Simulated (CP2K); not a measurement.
# MNDO run of SnH4O (SMILES [OH][SnH3])

Aim: the vertical ionisation energy of SnH4O at MNDO, from 2 runs. 

The calculation is run with CP2K 2026.2.

### Step 1. The molecule

The species is SnH4O (6 atoms), meant as a singlet with charge 0. SMILES: `[OH][SnH3]`. The shape comes from GFN2-xTB, which is rough for such elements, and wasn't checked as a minimum.

Bond lengths: O1–Sn2 1.938 Å, O1–H3 0.954 Å, Sn2–H4 1.666 Å, Sn2–H5 1.667 Å, Sn2–H6 1.643 Å. Angles: O1–Sn2–H4 108.6°, O1–Sn2–H5 108.4°, O1–Sn2–H6 100.8°, Sn2–O1–H3 118.2°, H4–Sn2–H5 110.9°, H4–Sn2–H6 113.6°, H5–Sn2–H6 113.8°.

### Step 2. The energy at MNDO

Input file molecule.inp:

```
&GLOBAL
  PROJECT_NAME molecule
  RUN_TYPE ENERGY
  PRINT_LEVEL MEDIUM
&END

&FORCE_EVAL
  METHOD QUICKSTEP
  &DFT
    &QS
      METHOD MNDO
      EPS_DEFAULT 1.0E-10
      &SE
        &COULOMB
          CUTOFF [angstrom] 50
          RC_RANGE [angstrom] 0
        &END
        &EXCHANGE
          CUTOFF [angstrom] 50
          RC_RANGE [angstrom] 0
        &END
      &END
    &END
    &POISSON
      PERIODIC NONE
      POISSON_SOLVER ANALYTIC
    &END
    &SCF
      SCF_GUESS ATOMIC
      EPS_SCF 1.0E-07
      MAX_SCF 100
      ADDED_MOS 4
      &DIAGONALIZATION
        ALGORITHM STANDARD
      &END
      &MIXING
        METHOD DIRECT_P_MIXING
        ALPHA 0.4
      &END
    &END
    &PRINT
      &MOMENTS
        PERIODIC F
        REFERENCE COM
        MAX_MOMENT 1
      &END
      &MO ON
        ENERGIES T
        OCCUPATION_NUMBERS T
        NDIGITS 6
        &EACH
          QS_SCF 0
        &END
        ADD_LAST NUMERIC
      &END
      &HIRSHFELD OFF
      &END
    &END
  &END
  &SUBSYS
    &CELL
      ABC 18.9 19.2 18.5
      PERIODIC NONE
    &END
    &COORD
      UNIT bohr
      O      1.6614661    -1.3368301     1.7224476
      Sn    -0.5698469     0.6952302    -0.3527363
      H      2.1902682    -2.9396580     1.0870272
      H     -3.2142730    -0.9328066    -0.8762093
      H      0.9073331     1.3446346    -3.0590131
      H     -0.9749475     3.1694487     1.4784839
    &END
    &TOPOLOGY
      &CENTER_COORDINATES
      &END
    &END
  &END
&END
```

Started as:

```
OMP_NUM_THREADS=1 cp2k.psmp -i molecule.inp -o molecule.out
```

Output:

```text
CP2K| version string:                                       CP2K version 2026.2
[...]
 GLOBAL| Method name                                                        CP2K
[...]
 GLOBAL| Run type                                                         ENERGY
[...]
                             - Atoms:                                          6
[...]
                             - Spherical basis functions:                     12
[...]
 Number of electrons:                                                         14
[...]
     1 P_Mix/Diag. 0.40E+00    0.0     0.74123805       -14.3279959699 -1.43E+01
[...]
    17 DIIS/Diag.  0.95E-07    0.0     0.00000008       -17.3780624334 -3.20E-14
  *** SCF run converged in    17 steps ***
  Core-core repulsion energy [eV]:                            446.13395340228601
  Core Hamiltonian energy [eV]:                              -756.74449184318564
  Two-electron integral energy [eV]:                         -324.54117823393625
  Electronic energy [eV]:                                    -919.01508096015380
  Total energy [eV]:                                         -472.88112755786773
  Atomic reference energy [eV]:                               472.56874807808009
  Heat of formation [kcal/mol]:                                -7.20364250609070
[...]
 SE_DIPOLE| Moment [Debye]          0.83137604       0.08609546       1.61916811
 SE_DIPOLE| Derivative [a.u.]       0.00000000       0.00000000       0.00000000
 ENERGY| Total FORCE_EVAL ( QS ) energy [hartree]            -17.378062433378670
[...]
```

Wall time 0.45 s (1 thread of Arm Neoverse N1, shared host); peak memory 0.13 GiB.

### Step 3. The doublet cation at the same level

Input file qs.inp:

```
&FORCE_EVAL
  METHOD Quickstep
  &DFT
    CHARGE 1
    MULTIPLICITY 2
    SPIN_POLARIZED T
    &QS
      METHOD MNDO
      EPS_DEFAULT 1.0E-10
      &SE
        &COULOMB
          CUTOFF [angstrom] 50
          RC_RANGE [angstrom] 0
        &END COULOMB
        &EXCHANGE
          CUTOFF [angstrom] 50
          RC_RANGE [angstrom] 0
        &END EXCHANGE
      &END SE
    &END QS
    &POISSON
      PERIODIC NONE
      POISSON_SOLVER ANALYTIC
    &END POISSON
    &SCF
      SCF_GUESS ATOMIC
      EPS_SCF 1.0E-07
      MAX_SCF 150
      &DIAGONALIZATION
        ALGORITHM STANDARD
      &END DIAGONALIZATION
      &MIXING
        METHOD DIRECT_P_MIXING
        ALPHA 0.4
      &END MIXING
    &END SCF
    &PRINT
      &MOMENTS
        PERIODIC F
        REFERENCE COM
        MAX_MOMENT 1
      &END MOMENTS
      &MO ON
        ENERGIES T
        OCCUPATION_NUMBERS T
        NDIGITS 6
        &EACH
          QS_SCF 0
        &END EACH
        ADD_LAST NUMERIC
      &END MO
      &HIRSHFELD OFF
      &END HIRSHFELD
    &END PRINT
  &END DFT
  &SUBSYS
    &CELL
      ABC 18.9 19.2 18.5
      PERIODIC NONE
    &END CELL
    &COORD
      UNIT bohr
      O      1.6614661    -1.3368301     1.7224476
      Sn    -0.5698469     0.6952302    -0.3527363
      H      2.1902682    -2.9396580     1.0870272
      H     -3.2142730    -0.9328066    -0.8762093
      H      0.9073331     1.3446346    -3.0590131
      H     -0.9749475     3.1694487     1.4784839
    &END COORD
    &TOPOLOGY
      &CENTER_COORDINATES
      &END CENTER_COORDINATES
    &END TOPOLOGY
  &END SUBSYS
&END FORCE_EVAL

&GLOBAL
  PROJECT_NAME qs
  RUN_TYPE ENERGY
  PRINT_LEVEL MEDIUM
&END GLOBAL
```

Started as:

```
OMP_NUM_THREADS=1 cp2k.psmp -i qs.inp -o qs.out
```

Output:

```text
CP2K| version string:                                       CP2K version 2026.2
[...]
 GLOBAL| Method name                                                        CP2K
[...]
 GLOBAL| Run type                                                         ENERGY
[...]
                             - Atoms:                                          6
[...]
                             - Spherical basis functions:                     12
[...]
 Number of electrons:                                                          7
[...]
     1 P_Mix/Diag. 0.40E+00    0.0     0.39614754       -13.8478428166 -1.38E+01
[...]
    33 DIIS/Diag.  0.56E-07    0.0     0.00000006       -17.0037839295 -4.41E-13
  *** SCF run converged in    33 steps ***
  Core-core repulsion energy [eV]:                            446.13395340228601
  Core Hamiltonian energy [eV]:                              -709.59765727430670
  Two-electron integral energy [eV]:                         -398.46557529561323
  Electronic energy [eV]:                                    -908.83044492211332
  Total energy [eV]:                                         -462.69649151982725
  Atomic reference energy [eV]:                               472.56874807808009
  Heat of formation [kcal/mol]:                               227.65966260780121
[...]
 SE_DIPOLE| Moment [Debye]         -1.84786478       2.99494389      -0.37711571
 SE_DIPOLE| Derivative [a.u.]       0.00000000       0.00000000       0.00000000
 ENERGY| Total FORCE_EVAL ( QS ) energy [hartree]            -17.003783929509538
[...]
```

It took 0.5 s on 1 thread of Arm Neoverse N1, shared host; peak memory 0.13 GiB.

### Step 4. Outcome

At MNDO:

```
                                          quantity           value
                       singlet SnH4O: total energy    -17.37806 Eh
                      singlet SnH4O: dipole moment          1.82 D
                        singlet SnH4O: HOMO energy       -11.12 eV
                        singlet SnH4O: LUMO energy        -0.99 eV
                      singlet SnH4O: HOMO–LUMO gap        10.13 eV
                  singlet SnH4O: heat of formation   -7.2 kcal/mol
                      doublet cation: total energy    -17.00378 Eh
doublet cation: HOMO energy (highest over α and β)       -17.95 eV
                 doublet cation: heat of formation  227.7 kcal/mol
vertical ionisation energy (to the doublet cation)       10.185 eV
```

What this shows: Removing an electron at fixed nuclei costs 10.18 eV (235 kcal/mol).
